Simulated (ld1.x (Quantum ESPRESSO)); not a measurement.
**Promethium: generating and testing a PAW potential**

Do these settings give a usable potential? It is generated, then checked for transferability, scattering, ghosts and hardness.

Program: ld1.x (Quantum ESPRESSO) 7.5. Reference atom: PBEsol, scalar-relativistic, spherical and spin-unpolarised. All values are calculated.

## Step 1: Starting point

Typed settings, in words:

```
element                 : promethium (Pm, Z = 61)
type                    : PAW
frozen core             : [Kr] 4d10
valence charge          : 15
reference configuration : 4f5 5s2 5p6 5d1 6s1 6p0
partial waves           : 5s (bound): rcut 1.85, rcutus 2.25 bohr; 6s (bound): rcut 1.85, rcutus 2.25 bohr; 5p (bound): rcut 2.25, rcutus 2.85 bohr; 6p (bound, empty): rcut 2.25, rcutus 2.85 bohr; 5d (bound): rcut 3.60, rcutus 4.30 bohr; 5d channel at 1.75 Ry: rcut 3.60, rcutus 4.30 bohr; 4f (bound): rcut 1.15, rcutus 1.60 bohr; 4f channel at 0.5 Ry: rcut 1.15, rcutus 1.60 bohr
local potential         : all-electron potential smoothed inside 3.80 bohr (lloc = -1)
core correction         : Bessel-smoothed model core inside 1.74 bohr
augmentation charge     : BESSEL, radius 1.05 bohr
```

The outer shells as boxes (Hund's rule for the drawing; the calculation is spin-unpolarised):

```
[Kr] core
4d [↑↓][↑↓][↑↓][↑↓][↑↓]
4f [↑ ][↑ ][↑ ][↑ ][↑ ][  ][  ]
5s [↑↓]
5p [↑↓][↑↓][↑↓]
5d [↑ ][  ][  ][  ][  ]
6s [↑ ]
6p [  ][  ][  ]
```

An earlier all-electron run gives the scale for the radii.

All-electron outer shells of the reference configuration (PBEsol, scalar-relativistic, ld1.x):

```json
{"shell": "4p", "level (eV)": "-235.40", "outermost node (bohr)": "0.31", "outermost maximum (bohr)": "0.58"}
{"shell": "4d", "level (eV)": "-121.61", "outermost node (bohr)": "0.29", "outermost maximum (bohr)": "0.60"}
{"shell": "5s", "level (eV)": "-40.74", "outermost node (bohr)": "0.70", "outermost maximum (bohr)": "1.29"}
{"shell": "5p", "level (eV)": "-21.60", "outermost node (bohr)": "0.75", "outermost maximum (bohr)": "1.46"}
{"shell": "6s", "level (eV)": "-3.17", "outermost node (bohr)": "1.74", "outermost maximum (bohr)": "3.82"}
{"shell": "5d", "level (eV)": "-1.21", "outermost node (bohr)": "0.86", "outermost maximum (bohr)": "2.29"}
{"shell": "4f", "level (eV)": "-1.13", "outermost node (bohr)": "–", "outermost maximum (bohr)": "0.64"}
{"shell": "6p", "level (eV)": "-1.03", "outermost node (bohr)": "2.11", "outermost maximum (bohr)": "5.28"}
```

## Step 2: Generating the potential

Pm.in

```
 &input
   title='Pm', zed=61., rel=1, dft='PBESOL', iswitch=3,
   config='[Xe] 4f5 5d1 6s1 6p0',
   nld=4, rlderiv=4.65, eminld=-5.0, emaxld=5.0, deld=0.02
 /
 &inputp
   pseudotype=3, lpaw=.true., tm=.true., lloc=-1, rcloc=3.80,
   nlcc=.true., new_core_ps=.true., rcore=1.74,
   which_augfun='BESSEL', rmatch_augfun=1.05,
   file_pseudopw='Pm.UPF', file_wfcaegen='ae.wfc', file_wfcncgen='nc.wfc', file_beta='beta', file_chi='chi', file_wfcusgen='us.wfc'
 /
8
5S  1  0   2.00   0.00  1.85  2.25  0.0
6S  2  0   1.00   0.00  1.85  2.25  0.0
5P  2  1   6.00   0.00  2.25  2.85  0.0
6P  3  1   0.00   0.00  2.25  2.85  0.0
5D  3  2   1.00   0.00  3.60  4.30  0.0
5D  3  2   0.00   1.75  3.60  4.30  0.0
4F  4  3   5.00   0.00  1.15  1.60  0.0
4F  4  3   0.00   0.50  1.15  1.60  0.0
 &test
   configts(1)='4f5 5s2 5p6 5d1 6s1 6p0'
 /
```

Started as:

```sh
$ ld1.x < Pm.in > Pm.out
```

What the program wrote to Pm.out (without the banner and most projector matrices):

```text
     Program LD1 v.7.5
     --------------------------- All-electron run ----------------------------

     Pm
     scalar relativistic calculation

     atomic number is 61.00
     dft =PBESOL   lsd =0 sic =0 latt =0  beta=0.20 tr2=1.0E-14
     Exchange-correlation= PBESOL
                           (   1   4  10   8   0   0   0)
     mesh =1259 r(mesh) = 100.89962 a.u. xmin = -7.00 dx = 0.01250
     1 Ry =  13.60569312 eV, c = 137.03599908

     n l     nl                  e(Ry)          e(Ha)          e(eV)
     1 0     1S 1( 2.00)     -3307.7256     -1653.8628    -45003.8995
     2 0     2S 1( 2.00)      -537.7520      -268.8760     -7316.4884
     2 1     2P 1( 6.00)      -480.2695      -240.1348     -6534.4000
     3 0     3S 1( 2.00)      -117.1932       -58.5966     -1594.4943
     3 1     3P 1( 6.00)       -99.1468       -49.5734     -1348.9605
     4 0     4S 1( 2.00)       -23.2245       -11.6123      -315.9857
     4 1     4P 1( 6.00)       -17.3015        -8.6507      -235.3985
     3 2     3D 1(10.00)       -74.4029       -37.2014     -1012.3030
     5 0     5S 1( 2.00)        -2.9945        -1.4972       -40.7421
     5 1     5P 1( 6.00)        -1.5876        -0.7938       -21.5998
     4 2     4D 1(10.00)        -8.9383        -4.4692      -121.6121
     4 3     4F 1( 5.00)        -0.0831        -0.0415        -1.1302
     5 2     5D 1( 1.00)        -0.0888        -0.0444        -1.2086
     6 0     6S 1( 1.00)        -0.2327        -0.1164        -3.1662
     6 1     6P 1( 0.00)        -0.0754        -0.0377        -1.0253

     final scf error:  3.9E-15 reached in  32 iterations

     Etot =  -20033.806097 Ry,  -10016.903048 Ha, -272573.817836 eV

     Ekin =   21367.828140 Ry,   10683.914070 Ha,  290724.112384 eV
     Encl =  -48725.749566 Ry,  -24362.874783 Ha, -662947.595784 eV
     Eh   =    7774.225510 Ry,    3887.112755 Ha,  105773.726554 eV
     Exc  =    -450.110181 Ry,    -225.055090 Ha,   -6124.060989 eV

     normalization and overlap integrals

     s(1S/1S) =  1.000000  <r> =   0.0232  <r2> =    0.0007  r(max) =   0.0148
     s(2S/2S) =  1.000000  <r> =   0.0990  <r2> =    0.0116  r(max) =   0.0843
     s(2P/2P) =  1.000000  <r> =   0.0871  <r2> =    0.0093  r(max) =   0.0673
     s(3S/3S) =  1.000000  <r> =   0.2606  <r2> =    0.0776  r(max) =   0.2379
     s(3P/3P) =  1.000000  <r> =   0.2589  <r2> =    0.0777  r(max) =   0.2350
     s(4S/4S) =  1.000000  <r> =   0.5930  <r2> =    0.3968  r(max) =   0.5497
     s(4P/4P) =  1.000000  <r> =   0.6279  <r2> =    0.4484  r(max) =   0.5779
     s(3D/3D) =  1.000000  <r> =   0.2363  <r2> =    0.0657  r(max) =   0.1924
     s(5S/5S) =  1.000000  <r> =   1.4423  <r2> =    2.3428  r(max) =   1.2861
     s(5P/5P) =  1.000000  <r> =   1.7022  <r2> =    3.3017  r(max) =   1.4574
     s(4D/4D) =  1.000000  <r> =   0.6882  <r2> =    0.5499  r(max) =   0.6000
     s(4F/4F) =  1.000002  <r> =   1.0866  <r2> =    1.7352  r(max) =   0.6387
     s(5D/5D) =  1.000000  <r> =   3.6694  <r2> =   17.3364  r(max) =   2.2856
     s(6S/6S) =  1.000000  <r> =   4.5184  <r2> =   23.2807  r(max) =   3.8157
     s(6P/6P) =  1.000000  <r> =   6.4882  <r2> =   48.7484  r(max) =   5.2811

     ------------------------ End of All-electron run ------------------------

     --------------------- Generating PAW atomic setup --------------------

      Generating local potential from pseudized AE potential:
      Matching radius rcloc =   3.8000

      Local pseudo, rcloc= 3.816 Estimated cut-off energy=     1.63 Ry

      Computing core charge for nlcc:

       r > 1.76 : true rho core
      Core charge pseudized with two Bessel functions
      Integrated core pseudo-charge :   1.81
      Wfc-us  5S rcutus= 2.257  Estimated cut-off energy=    10.74 Ry
      Wfc-us  6S rcutus= 2.257  Estimated cut-off energy=    21.45 Ry
      Wfc-us  5P rcutus= 2.827  Estimated cut-off energy=    10.76 Ry
      Wfc-us  6P rcutus= 2.827  Estimated cut-off energy=    20.01 Ry
      Wfc-us  5D rcutus= 4.324  Estimated cut-off energy=     6.14 Ry
      Wfc-us  5D rcutus= 4.324  Estimated cut-off energy=     7.40 Ry
      Wfc-us  4F rcutus= 1.591  Estimated cut-off energy=    62.62 Ry
      Wfc-us  4F rcutus= 1.591  Estimated cut-off energy=    74.13 Ry

     Required augmentation: BESSEL   radius:    1.050000
     Suggested rho cutoff for augmentation: 139.43 Ry

     Estimated PAW energy = -561.530334 Ryd

     The PAW screened D coefficients
    -2.15793    -0.41084     0.00000     0.00000     0.00000     0.00000
     0.00000     0.00000
    -0.41084    -0.26295     0.00000     0.00000     0.00000     0.00000
     0.00000     0.00000
     0.00000     0.00000    -1.80193    -0.41083     0.00000     0.00000
     0.00000     0.00000
     0.00000     0.00000    -0.41083    -0.36577     0.00000     0.00000
     0.00000     0.00000
     0.00000     0.00000     0.00000     0.00000    -0.18475     0.07131
     0.00000     0.00000
     0.00000     0.00000     0.00000     0.00000     0.07131     0.23594
     0.00000     0.00000
     0.00000     0.00000     0.00000     0.00000     0.00000     0.00000
    -3.60882    -1.67230
     0.00000     0.00000     0.00000     0.00000     0.00000     0.00000
    -1.67230    -0.90664

     The PAW descreened D coefficients (US)
    -4.33325    -1.50417     0.00000     0.00000     0.00000     0.00000
     0.00000     0.00000
    -1.50417    -0.73988     0.00000     0.00000     0.00000     0.00000
     0.00000     0.00000
     0.00000     0.00000     0.49734    -1.38605     0.00000     0.00000
     0.00000     0.00000
     0.00000     0.00000    -1.38605    -1.16570     0.00000     0.00000
     0.00000     0.00000
     0.00000     0.00000     0.00000     0.00000     3.14434     2.40969
     0.00000     0.00000
     0.00000     0.00000     0.00000     0.00000     2.40969     0.60067
     0.00000     0.00000
     0.00000     0.00000     0.00000     0.00000     0.00000     0.00000
     0.25157     0.57688
     0.00000     0.00000     0.00000     0.00000     0.00000     0.00000
     0.57688     0.41653

     ------------------- End of pseudopotential generation -------------------

     [... the all-electron block is printed once more ...]


     Computing logarithmic derivative in   4.63157
     Computing logarithmic derivative in   4.63157
     Computing the partial wave expansion
     R is outside the sphere for l=    0 j= 0.00
     R is outside the sphere for l=    0 j= 0.00
     R is outside the sphere for l=    1 j= 0.00
     R is outside the sphere for l=    1 j= 0.00
     R is outside the sphere for l=    2 j= 0.00
     R is outside the sphere for l=    2 j= 0.00
     R is outside the sphere for l=    3 j= 0.00
     R is outside the sphere for l=    3 j= 0.00

     ---------------------- Testing the pseudopotential ----------------------

     Pm
     scalar relativistic calculation

     atomic number is 61.00   valence charge is 15.00
     dft = SLA  PW   PSX  PSC   lsd =0 sic =0 latt =0  beta=0.20 tr2=1.0E-14
     mesh =1259 r(mesh) = 100.89962 xmin = -7.00 dx = 0.01250

     n l     nl             e AE (Ry)        e PS (Ry)    De AE-PS (Ry)
     4 3     4F   1( 5.00)       -0.08307       -0.08331        0.00024
     1 0     5S   1( 2.00)       -2.99449       -2.99472        0.00023
     2 1     5P   1( 6.00)       -1.58756       -1.58774        0.00018
     3 2     5D   1( 1.00)       -0.08883       -0.08894        0.00010
     2 0     6S   1( 1.00)       -0.23271       -0.23280        0.00009
     3 1     6P   1( 0.00)       -0.07536       -0.07543        0.00007

     eps = 9.5E-15  iter = 27

     Etot =  -20033.806097 Ry,  -10016.903048 Ha, -272573.817836 eV
     Etotps =  -561.530351 Ry,    -280.765175 Ha,   -7640.009634 eV

     Ekin =     265.874585 Ry,     132.937292 Ha,    3617.408008 eV
     Encl =    -501.991619 Ry,    -250.995810 Ha,   -6829.943923 eV
     Ehrt =     124.696445 Ry,      62.348222 Ha,    1696.581564 eV
     Ecxc =    -450.109761 Ry,    -225.054881 Ha,   -6124.055282 eV
     (Ecc =      -1.754209 Ry,      -0.877104 Ha,     -23.867228 eV)

     ---------------------- End of pseudopotential test ----------------------
```

Wall time 1.9 s (1 thread of Neoverse-V1, shared host). (Generation and the later configuration tests together.)

Partial waves on a coarse radial grid (AE all-electron, PS pseudo):

| r (bohr) | 5d AE | 5d PS | 4f AE | 4f PS |
| --- | --- | --- | --- | --- |
| 0.215 | 0.0903 | 0.0007 | 0.3351 | 0.0051 |
| 0.430 | -0.1851 | 0.0054 | 0.8456 | 0.0678 |
| 0.645 | -0.1713 | 0.0175 | 0.9764 | 0.2463 |
| 0.860 | 0.0011 | 0.0393 | 0.9020 | 0.4851 |
| 1.075 | 0.1819 | 0.0720 | 0.7744 | 0.6392 |
| 1.290 | 0.3234 | 0.1147 | 0.6490 | 0.6342 |
| 1.505 | 0.4206 | 0.1657 | 0.5402 | 0.5404 |
| 1.720 | 0.4811 | 0.2216 | 0.4499 | 0.4499 |
| 1.935 | 0.5142 | 0.2784 | 0.3761 | 0.3761 |
| 2.150 | 0.5282 | 0.3322 | 0.3162 | 0.3162 |
| 2.365 | 0.5293 | 0.3791 | 0.2676 | 0.2676 |
| 2.580 | 0.5221 | 0.4163 | 0.2281 | 0.2281 |
| 2.795 | 0.5097 | 0.4419 | 0.1958 | 0.1958 |
| 3.010 | 0.4944 | 0.4558 | 0.1694 | 0.1694 |
| 3.225 | 0.4774 | 0.4586 | 0.1476 | 0.1476 |
| 3.440 | 0.4598 | 0.4525 | 0.1295 | 0.1295 |
| 3.655 | 0.4419 | 0.4401 | 0.1143 | 0.1143 |
| 3.870 | 0.4240 | 0.4239 | 0.1015 | 0.1015 |
| 4.085 | 0.4062 | 0.4063 | 0.0906 | 0.0906 |
| 4.300 | 0.3886 | 0.3886 | 0.0812 | 0.0812 |
| 4.515 | 0.3711 | 0.3711 | 0.0730 | 0.0730 |
| 4.730 | 0.3539 | 0.3539 | 0.0659 | 0.0659 |
| 4.945 | 0.3369 | 0.3369 | 0.0596 | 0.0596 |
| 5.160 | 0.3203 | 0.3203 | 0.0540 | 0.0540 |
| 5.375 | 0.3039 | 0.3039 | 0.0490 | 0.0490 |
| 5.590 | 0.2880 | 0.2880 | 0.0446 | 0.0446 |

## Step 3: Transferability test

Pm.test.in

```
 &input
   title='Pm', zed=61., rel=1, dft='PBESOL', iswitch=2,
   config='[Xe] 4f5 5d1 6s1 6p0'
 /
 &test
   file_pseudo='Pm.UPF', nconf=8,
   configts(1)='4f5 5s2 5p6 5d1 6s1 6p0',
   configts(2)='4f5 5s2 5p6 5d0 6s2 6p0',
   configts(3)='4f5 5s2 5p6 5d0 6s1 6p0',
   configts(4)='4f5 5s2 5p6 5d0 6s0 6p0',
   configts(5)='4f3 5s2 5p6 5d0 6s0 6p0',
   configts(6)='4f5 5s2 5p6 5d0 6s1 6p1',
   configts(7)='4f5 5s2 5p6 5d0 6s0 6p2',
   configts(8)='4f5 5s1 5p6 5d0 6s2 6p0'
 /
```

Started as:

```sh
$ ld1.x < Pm.test.in > Pm.test.out
```

Pm.test.out, the pseudopotential blocks:

```text
     ---------------------- Testing the pseudopotential ----------------------

     Pm
     scalar relativistic calculation

     atomic number is 61.00   valence charge is 15.00
     dft =SLA  PW   PSX  PSC   lsd =0 sic =0 latt =0  beta=0.20 tr2=1.0E-14
     mesh =1259 r(mesh) = 100.89962 xmin = -7.00 dx = 0.01250

     n l     nl             e AE (Ry)        e PS (Ry)    De AE-PS (Ry)
     4 3     4F   1( 5.00)       -0.08307       -0.08331        0.00024
     1 0     5S   1( 2.00)       -2.99449       -2.99472        0.00023
     2 1     5P   1( 6.00)       -1.58756       -1.58774        0.00018
     3 2     5D   1( 1.00)       -0.08883       -0.08894        0.00010
     2 0     6S   1( 1.00)       -0.23271       -0.23280        0.00009
     3 1     6P   1( 0.00)       -0.07536       -0.07543        0.00007

     eps = 7.9E-15  iter = 24

     Etot =  -20033.806097 Ry,  -10016.903048 Ha, -272573.817836 eV
     Etotps =  -561.530351 Ry,    -280.765175 Ha,   -7640.009629 eV

     Ekin =     265.874584 Ry,     132.937292 Ha,    3617.408005 eV
     Encl =    -501.991619 Ry,    -250.995809 Ha,   -6829.943918 eV
     Ehrt =     124.696445 Ry,      62.348223 Ha,    1696.581567 eV
     Ecxc =    -450.109761 Ry,    -225.054881 Ha,   -6124.055282 eV
     (Ecc =      -1.754209 Ry,      -0.877104 Ha,     -23.867228 eV)

     ---------------------- End of pseudopotential test ----------------------
```

7 tests gave no usable energy difference (4f5 5s2 5p6 5d0 6s2 6p0; 4f5 5s2 5p6 5d0 6s1 6p0; 4f5 5s2 5p6 5d0 6s0 6p0; 4f3 5s2 5p6 5d0 6s0 6p0; others); the test run stopped with "negative rho".

## Step 4: Does it scatter like the atom?

Taken from the files of the generation run. The phase is arctan(r·u′/u) with u = r·R, unwrapped, with energies in Ry. A pole is an energy at which the radial function vanishes at the test radius. The pseudo phase is shifted by a multiple of π to meet the all-electron one at the reference energy. Levels narrower than the energy grid can be missing from the poles. The last column is the largest difference on the grid between −1 and +1 Ry.

| channel | radius (bohr) | reference (Ry) | poles AE | poles PS | window around the reference with phases within 0.05 rad (Ry) | largest difference near zero (rad) |
| --- | --- | --- | --- | --- | --- | --- |
| s | 4.63 | -0.23 | -2.99, 0.27, 2.97 | -2.99, 0.27, 2.96 | below 4.4 | 0.001 |
| p | 4.63 | -0.08 | -1.59, 0.82, 3.71 | -1.59, 0.82, 3.75 | below 1.9 | 0.001 |
| d | 4.63 | -0.09 | 0.08, 1.92 | 0.08, 1.92 | below 0.7 | 0.046 |
| f | 4.63 | -0.08 | -0.07, 1.45, 3.70 | -0.07, 1.46, 4.05 | below 2.1 | 0.001 |

Phases (rad) along the scan:

| E (Ry) | d AE | d PS | p AE | p PS |
| --- | --- | --- | --- | --- |
| -5.00 | 1.474 | 1.474 | 1.472 | 1.472 |
| -4.48 | 1.468 | 1.468 | 1.466 | 1.466 |
| -3.96 | 1.462 | 1.462 | 1.458 | 1.458 |
| -3.44 | 1.454 | 1.453 | 1.450 | 1.450 |
| -2.92 | 1.443 | 1.443 | 1.438 | 1.438 |
| -2.40 | 1.430 | 1.430 | 1.422 | 1.422 |
| -1.88 | 1.411 | 1.411 | 1.397 | 1.397 |
| -1.36 | 1.381 | 1.381 | -1.766 | -1.766 |
| -0.84 | 1.324 | 1.323 | -1.841 | -1.841 |
| -0.32 | 1.077 | 1.074 | -2.085 | -2.085 |
| 0.20 | -1.707 | -1.712 | -4.185 | -4.185 |
| 0.72 | -2.503 | -2.549 | -4.681 | -4.680 |
| 1.24 | -4.471 | -4.474 | -4.825 | -4.824 |
| 1.76 | -4.679 | -4.679 | -5.082 | -5.070 |
| 2.28 | -4.777 | -4.778 | -7.259 | -7.206 |
| 2.80 | -4.915 | -4.917 | -7.716 | -7.708 |
| 3.32 | -6.154 | -6.042 | -7.812 | -7.808 |
| 3.84 | -7.653 | -7.620 | -7.866 | -7.862 |
| 4.36 | -7.784 | -7.761 | -7.916 | -7.912 |
| 4.88 | -7.840 | -7.816 | -7.994 | -7.987 |

## Step 5: Cutoff and ghost test in a Bessel basis

This step uses the generator's waves and projectors in a separate script. Basis: spherical Bessel functions vanishing at 20 bohr, q² up to the cutoff; potential fixed at the reference.

All-electron valence levels (Ry): 5s -2.9945, 6s -0.2327, 5p -1.5876, 6p -0.0754, 5d -0.0888, 4f -0.0831. The lowest levels of each channel (Ry) by cutoff; the last column sums, over occupied levels, occupation times the distance from the level at 400 Ry. A positive value at high cutoff is not a bound level.

| cutoff (Ry) | s #1 | s #2 | p #1 | p #2 | d #1 | f #1 | Σ f·Δε (mRy) |
| --- | --- | --- | --- | --- | --- | --- | --- |
| 8 | -2.9854 | -0.2189 | -1.5836 | -0.0620 | -0.0888 | 0.0853 | 898.0 |
| 15 | -2.9942 | -0.2317 | -1.5874 | -0.0747 | -0.0888 | 0.0853 | 844.4 |
| 21 | -2.9945 | -0.2327 | -1.5875 | -0.0751 | -0.0888 | 0.0852 | 841.9 |
| 35 | -2.9945 | -0.2327 | -1.5876 | -0.0753 | -0.0888 | 0.0009 | 419.9 |
| 45 | -2.9945 | -0.2327 | -1.5876 | -0.0753 | -0.0888 | -0.0744 | 43.5 |
| 55 | -2.9945 | -0.2327 | -1.5876 | -0.0753 | -0.0888 | -0.0819 | 6.1 |
| 60 | -2.9945 | -0.2327 | -1.5876 | -0.0753 | -0.0888 | -0.0820 | 5.3 |
| 80 | -2.9945 | -0.2327 | -1.5876 | -0.0753 | -0.0888 | -0.0828 | 1.3 |
| 90 | -2.9945 | -0.2327 | -1.5876 | -0.0753 | -0.0888 | -0.0830 | 0.6 |
| 110 | -2.9945 | -0.2327 | -1.5876 | -0.0753 | -0.0888 | -0.0830 | 0.4 |
| 400 | -2.9945 | -0.2327 | -1.5876 | -0.0753 | -0.0888 | -0.0831 | 0.0 |

The sum stays within 10 mRy from 55 Ry and within 1 mRy from 90 Ry. The sum leaves out empty levels, which can need more. Ghost test: no level below the all-electron spectrum of its channel (s, p, d, f tested).

## Step 6: Results

| quantity | value |
| --- | --- |
| cutoffs for 10 and 1 mRy, occupied levels | 55 Ry and 90 Ry |
| bound ghosts | none found |
| configuration tests | no usable energy difference |
| largest phase difference near zero energy, channels read | 0.046 rad |
| lowest eigenvalue of the overlap (Bessel basis) | 0.089 (p) |

The test run broke off, so later configurations gave nothing; no test gave an energy difference. The potential is of middling hardness: the looser tolerance needs 55 Ry. The slowest occupied level is 4f: taken alone it needs 70 Ry to come within 1 mRy, against 18 Ry for 6s. It is free of bound ghosts as far as tested. Of the channels read, d scatters worst near zero energy, by up to 0.05 rad.
